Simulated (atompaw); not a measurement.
# Pa: generating and testing a PAW (atompaw) potential

Do these settings give a usable potential? It is generated, then checked for scattering, ghosts and hardness.

Method: atompaw 4.2.0.5, PBEsol, scalar-relativistic.

### 1 The atom and the settings

Typed settings, in words:

```json
{
 "element": "protactinium (Pa, Z = 91)",
 "type": "PAW",
 "frozen core": "[Xe] 4f14 5d10 6s2",
 "valence charge": "11",
 "reference configuration": "5f2 6p6 6d1 7s1 7p1",
 "partial waves": "7s (bound): rc 3.00 bohr; 7s channel at 1 Ry: rc 3.00 bohr; 6p (bound): rc 2.85 bohr; 7p (bound): rc 2.95 bohr; 6d (bound): rc 3.00 bohr; 6d channel at 0.7 Ry: rc 3.00 bohr; 5f (bound): rc 1.20 bohr; 5f channel at 0.6 Ry: rc 3.00 bohr",
 "local potential": "troulliermartins scheme with l = 4 at 0 Ry, radius 2.10 bohr",
 "core correction": "smooth core density matched at 2.25 bohr",
 "augmentation charge": "sinc compensation charge, radius 2.70 bohr; PAW radius 3.00 bohr; waves and projectors: custom polynom gramschmidtortho"
}
```

The outer shells as boxes (Hund's rule for the drawing; the calculation is spin-unpolarised):

```
[Xe] core
4f [↑↓][↑↓][↑↓][↑↓][↑↓][↑↓][↑↓]
5d [↑↓][↑↓][↑↓][↑↓][↑↓]
6s [↑↓]
5f [↑ ][↑ ][  ][  ][  ][  ][  ]
6p [↑↓][↑↓][↑↓]
6d [↑ ][  ][  ][  ][  ]
7s [↑ ]
7p [↑ ][  ][  ]
```

An earlier all-electron run gives the scale for the radii.

All-electron outer shells of the reference configuration (PBEsol, scalar-relativistic, ld1.x):

```tsv
shell	level (eV)	outermost node (bohr)	outermost maximum (bohr)
5d	-94.41	0.43	0.82
6s	-47.10	0.80	1.39
6p	-23.77	0.91	1.65
7s	-5.01	1.79	3.50
5f	-3.69	0.45	1.11
6d	-3.42	1.10	2.43
7p	-1.80	2.25	4.90
```

### 2 Generating the potential

The input, Pa.input:

```
Pa 91
GGA-PBESOL scalarrelativistic loggrid 2001 logderivrange -4 5 226
7 7 6 5 0 0
7 0 1
7 1 1
6 2 1
5 3 2
0 0 0
c
c
c
c
c
c
v
c
c
c
c
v
v
c
c
c
v
c
v
3
3.00 2.70 2.10 2.25
y
1
n
n
y
0.7
n
y
0.6
n
custom polynom gramschmidtortho sinc
4 0 troulliermartins
3.00
3.00
2.85
2.95
3.00
3.00
1.20
3.00
PWSCFOUT
UPFDX 0.0125d0 UPFXMIN -7.d0 UPFZMESH 91.d0
END
```

On the command line:

```sh
$ atompaw < Pa.input > Pa.log
```

What the program wrote to the file Pa (summary file):

```text
 Completed calculations for Pa (AE)

 Exchange-correlation type: GGA, Perdew-Burke-Ernzerhof modified (PBEsol)

 Radial integration grid is logarithmic 
 r0 =   7.6178356E-05 h =   6.9322304E-03   n =      2001 rmax =   8.0000000E+01

 Scalar relativistic calculation

 AEatom converged in  35 iterations
   nz     =  91.00
   delta  =       2.882605449538E-14

 All Electron Orbital energies:         
  n  l      occupancy      energy
  1  0      2.0000000E+00 -8.3067769E+03
  2  0      2.0000000E+00 -1.5467380E+03
  3  0      2.0000000E+00 -3.8906051E+02
  4  0      2.0000000E+00 -9.8432819E+01
  5  0      2.0000000E+00 -2.1752646E+01
  6  0      2.0000000E+00 -3.4616616E+00
  7  0      1.0000000E+00 -3.6827389E-01
  2  1      6.0000000E+00 -1.2891213E+03
  3  1      6.0000000E+00 -3.1738664E+02
  4  1      6.0000000E+00 -7.5021363E+01
  5  1      6.0000000E+00 -1.4565826E+01
  6  1      6.0000000E+00 -1.7467385E+00
  7  1      1.0000000E+00 -1.3202440E-01
  3  2      1.0000000E+01 -2.5433731E+02
  4  2      1.0000000E+01 -5.1165778E+01
  5  2      1.0000000E+01 -6.9391294E+00
  6  2      1.0000000E+00 -2.5109049E-01
  4  3      1.4000000E+01 -2.5742360E+01
  5  3      2.0000000E+00 -2.7135694E-01

 Total energy
   Total                    :   -54398.20279415848199

 ---
 Completed calculations for Pa (SC)

 Exchange-correlation type: GGA, Perdew-Burke-Ernzerhof modified (PBEsol)

 Radial integration grid is logarithmic 
 r0 =   7.6178356E-05 h =   6.9322304E-03   n =      2001 rmax =   8.0000000E+01

 Scalar relativistic calculation

 SCatom converged in   6 iterations
   nz     =  91.00
   delta  =       5.561701414468E-15

 Valence Electron Orbital energies:         
  n  l      occupancy      energy
   7  0      1.0000000E+00 -3.6827390E-01
   6  1      6.0000000E+00 -1.7467385E+00
   7  1      1.0000000E+00 -1.3202440E-01
   6  2      1.0000000E+00 -2.5109049E-01
   5  3      2.0000000E+00 -2.7135694E-01

 Total energy
   Total                    :   -54398.20279418977589
   Valence                  :     -955.96697122276146

 PAW parameters: 
       lmax =            3
         rc =    3.0133648230640806     
        irc =         1528
   rc_shape =    2.7157580154843934     
    rc_vloc =    2.1013298032022694     
    rc_core =    2.2521720716787206     
   Vloc: Norm-conserving Troullier-Martins with l= 4;e=   0.0000E+00
   Projector type: polynomial pseudization + Gram-Schmidt ortho.
   Sinc^2 compensation charge shape zeroed at   2.7158E+00

 Number of basis functions     8
 No.   n  nodes  l      Energy         Cp coeff         Occ
  1    7    6    0   -0.3682739E+00  0.1000000E+01  0.1000000E+01
  2  999    7    0    0.1000000E+01  0.1669297E+00  0.0000000E+00
  3    6    4    1   -0.1746739E+01  0.1000000E+01  0.6000000E+01
  4    7    5    1   -0.1320244E+00  0.8728308E-01  0.1000000E+01
  5    6    3    2   -0.2510905E+00  0.1000000E+01  0.1000000E+01
  6  999    4    2    0.7000000E+00  0.2665129E-01  0.0000000E+00
  7    5    1    3   -0.2713569E+00  0.1000000E+01  0.2000000E+01
  8  999    2    3    0.6000000E+00  0.1052269E+01  0.0000000E+00

 Eigenvalues of overlap operator (in the basis of projectors):
    1        4.80154300E-03
    2        2.19629387E-01
    3        4.07377744E-01
    4        9.97220861E-01
    5        2.95666281E+01
    6        3.20089065E+01
    7        4.85248032E+01
    8        1.48489742E+04

 Orbital leakage outside PAW augmentation regions
   orb  is_core?  %out_of_sphere
   1 0    T           0.00
   2 0    T           0.00
   3 0    T           0.00
   4 0    T          -0.00
   5 0    T           0.00
   6 0    T           0.66
   7 0    F          78.23
   2 1    T           0.00
   3 1    T           0.00
   4 1    T           0.00
   5 1    T           0.00
   6 1    F           4.88
   7 1    F          94.92
   3 2    T          -0.00
   4 2    T           0.00
   5 2    T           0.00
   6 2    F          47.71
   4 3    T           0.00
   5 3    F           6.09

 Summary of PAW energies
   Total valence energy     :   -955.96697748721328
   Smooth energy            :      9.06489536225308
   One center               :   -965.03187284946637
   Smooth kinetic           :     28.47931686566551
   Vloc energy              :    -19.23520815488437
   Smooth exch-corr         :     -9.75647398921826
   One-center xc            :   -902.18400856898040
```

It took 27 s on 1 thread of Intel Xeon Platinum 8259CL at 2.50GHz, shared host.

Partial waves on a coarse radial grid (AE all-electron, PS pseudo):

```csv
r (bohr),7p AE,7p PS,6d AE,6d PS
0.115,0.0596,-0.0025,-0.0967,0.0003
0.231,-0.0700,-0.0100,0.1493,0.0024
0.346,-0.0470,-0.0218,0.1206,0.0078
0.462,0.0629,-0.0375,-0.0663,0.0182
0.577,0.1219,-0.0559,-0.2168,0.0345
0.692,0.1095,-0.0758,-0.2743,0.0573
0.808,0.0506,-0.0963,-0.2485,0.0873
0.923,-0.0237,-0.1157,-0.1692,0.1237
1.038,-0.0938,-0.1327,-0.0631,0.1660
1.154,-0.1494,-0.1464,0.0517,0.2136
1.269,-0.1858,-0.1552,0.1616,0.2642
1.385,-0.2039,-0.1586,0.2619,0.3169
1.500,-0.2054,-0.1559,0.3480,0.3690
1.615,-0.1933,-0.1467,0.4200,0.4191
1.731,-0.1704,-0.1309,0.4786,0.4658
1.846,-0.1398,-0.1092,0.5240,0.5067
1.962,-0.1034,-0.0817,0.5584,0.5415
2.077,-0.0639,-0.0497,0.5825,0.5687
2.192,-0.0225,-0.0142,0.5982,0.5884
2.308,0.0198,0.0240,0.6068,0.6008
2.423,0.0613,0.0632,0.6095,0.6064
2.538,0.1017,0.1024,0.6075,0.6062
2.654,0.1409,0.1410,0.6015,0.6011
2.769,0.1777,0.1777,0.5925,0.5925
2.885,0.2126,0.2126,0.5811,0.5811
3.000,0.2448,0.2448,0.5679,0.5679
```

### 3 Logarithmic derivatives

Taken from the files of the generation run. The phase is arctan(r·u′/u) with u = r·R, unwrapped, with energies in Ry. A pole is an energy at which the radial function vanishes at the test radius. The pseudo phase is shifted by a multiple of π to meet the all-electron one at the reference energy. Levels narrower than the energy grid can be missing from the poles. The last column is the largest difference on the grid between −1 and +1 Ry.

| channel | radius (bohr) | reference (Ry) | poles AE | poles PS | window around the reference with phases within 0.05 rad (Ry) | largest difference near zero (rad) |
| --- | --- | --- | --- | --- | --- | --- |
| s | 3.01 | -0.37 | -3.39, 2.54 | 2.54 | above -3.2 | 0.004 |
| p | 3.01 | -0.13 | -1.48, 4.33 | -1.48, 2.22, 4.91 | below 1.0 | 0.015 |
| d | 3.01 | -0.25 | 0.84 | 0.84 | below 3.0 | 0.000 |
| f | 3.01 | -0.27 | -0.13, 3.93 | -0.13, 1.75 | below 1.0 | 0.018 |

Phases (rad) along the scan:

```csv
E (Ry),f AE,f PS,p AE,p PS
-4.00,1.411,1.404,1.373,1.372
-3.52,1.401,1.393,1.349,1.349
-3.04,1.388,1.380,1.311,1.311
-2.56,1.373,1.364,1.230,1.230
-2.08,1.353,1.343,0.786,0.785
-1.60,1.323,1.313,-1.484,-1.484
-1.12,1.272,1.260,-1.690,-1.690
-0.64,1.114,1.101,-1.777,-1.777
-0.16,-1.519,-1.521,-1.864,-1.864
0.32,-1.825,-1.827,-1.998,-1.999
0.80,-1.992,-1.995,-2.302,-2.317
1.28,-2.345,-2.672,-3.215,-3.358
1.76,-3.450,-4.719,-4.123,-4.293
2.24,-4.266,-5.052,-4.422,-4.736
2.72,-4.510,-5.388,-4.548,-7.424
3.20,-4.619,-6.062,-4.619,-7.676
3.68,-4.685,-6.895,-4.666,-7.755
4.16,-4.735,-7.305,-4.701,-7.803
4.64,-4.780,-7.490,-4.731,-7.837
```

### 4 Cutoff and ghost test in a Bessel basis

This step uses the generator's waves and projectors in a separate script. Basis: spherical Bessel functions vanishing at 20 bohr, q² up to the cutoff; potential fixed at the reference.

All-electron valence levels (Ry): 7s -0.3683, 6p -1.7467, 7p -0.1320, 6d -0.2511, 5f -0.2714. The lowest levels of each channel (Ry) by cutoff; the last column sums, over occupied levels, occupation times the distance from the level at 400 Ry. A positive value at high cutoff is not a bound level.

```csv
cutoff (Ry),s #1,s #2,p #1,p #2,d #1,f #1,Σ f·Δε (mRy)
8,-4.1879,-0.3680,-1.7437,-0.1318,-0.2500,0.0727,707.5
12,-4.1987,-0.3682,-1.7461,-0.1319,-0.2509,0.0726,692.3
21,-4.2041,-0.3683,-1.7467,-0.1320,-0.2511,0.0726,688.1
30,-4.2048,-0.3683,-1.7467,-0.1320,-0.2511,0.0725,687.7
45,-4.2051,-0.3683,-1.7467,-0.1320,-0.2511,-0.1278,287.1
55,-4.2051,-0.3683,-1.7467,-0.1320,-0.2511,-0.2266,89.5
70,-4.2051,-0.3683,-1.7467,-0.1320,-0.2511,-0.2665,9.8
80,-4.2051,-0.3683,-1.7467,-0.1320,-0.2511,-0.2694,3.9
100,-4.2051,-0.3683,-1.7467,-0.1320,-0.2511,-0.2698,3.1
140,-4.2051,-0.3683,-1.7467,-0.1320,-0.2511,-0.2712,0.3
180,-4.2051,-0.3683,-1.7467,-0.1320,-0.2511,-0.2713,0.2
400,-4.2051,-0.3683,-1.7467,-0.1320,-0.2511,-0.2714,0.0
```

The sum stays within 10 mRy from 70 Ry and within 1 mRy from 140 Ry. The sum leaves out empty levels, which can need more. Ghost test: ghost state, bound below the all-electron valence or empty levels of the same l: s at -57.2 eV.

### 5 Outcome

```
                                                quantity                                      value
               cutoffs for 10 and 1 mRy, occupied levels                           70 Ry and 140 Ry
                                            bound ghosts                             s at -57.21 eV
largest phase difference near zero energy, channels read                                  0.018 rad
         lowest eigenvalue of the overlap (Bessel basis)                                  0.118 (f)
        share of valence orbitals outside the PAW sphere  7s 78 %, 6p 5 %, 7p 95 %, 6d 48 %, 5f 6 %
                                                UPF file                                    written
```

What this shows: It has a bound ghost (s), a state that the atom doesn't have, and that rules the file out. The potential is of middling hardness: the looser tolerance needs 70 Ry. The slowest occupied level is 5f: taken alone it needs 120 Ry to come within 1 mRy, against 10 Ry for 6p. Near zero energy the phases of the channels with partial waves agree within 0.018 rad. In the f channel the atom's pole at 3.93 Ry sits lower, at 1.75 Ry, in the pseudo curve. These are tests on the free atom; a crystal test is still owed.
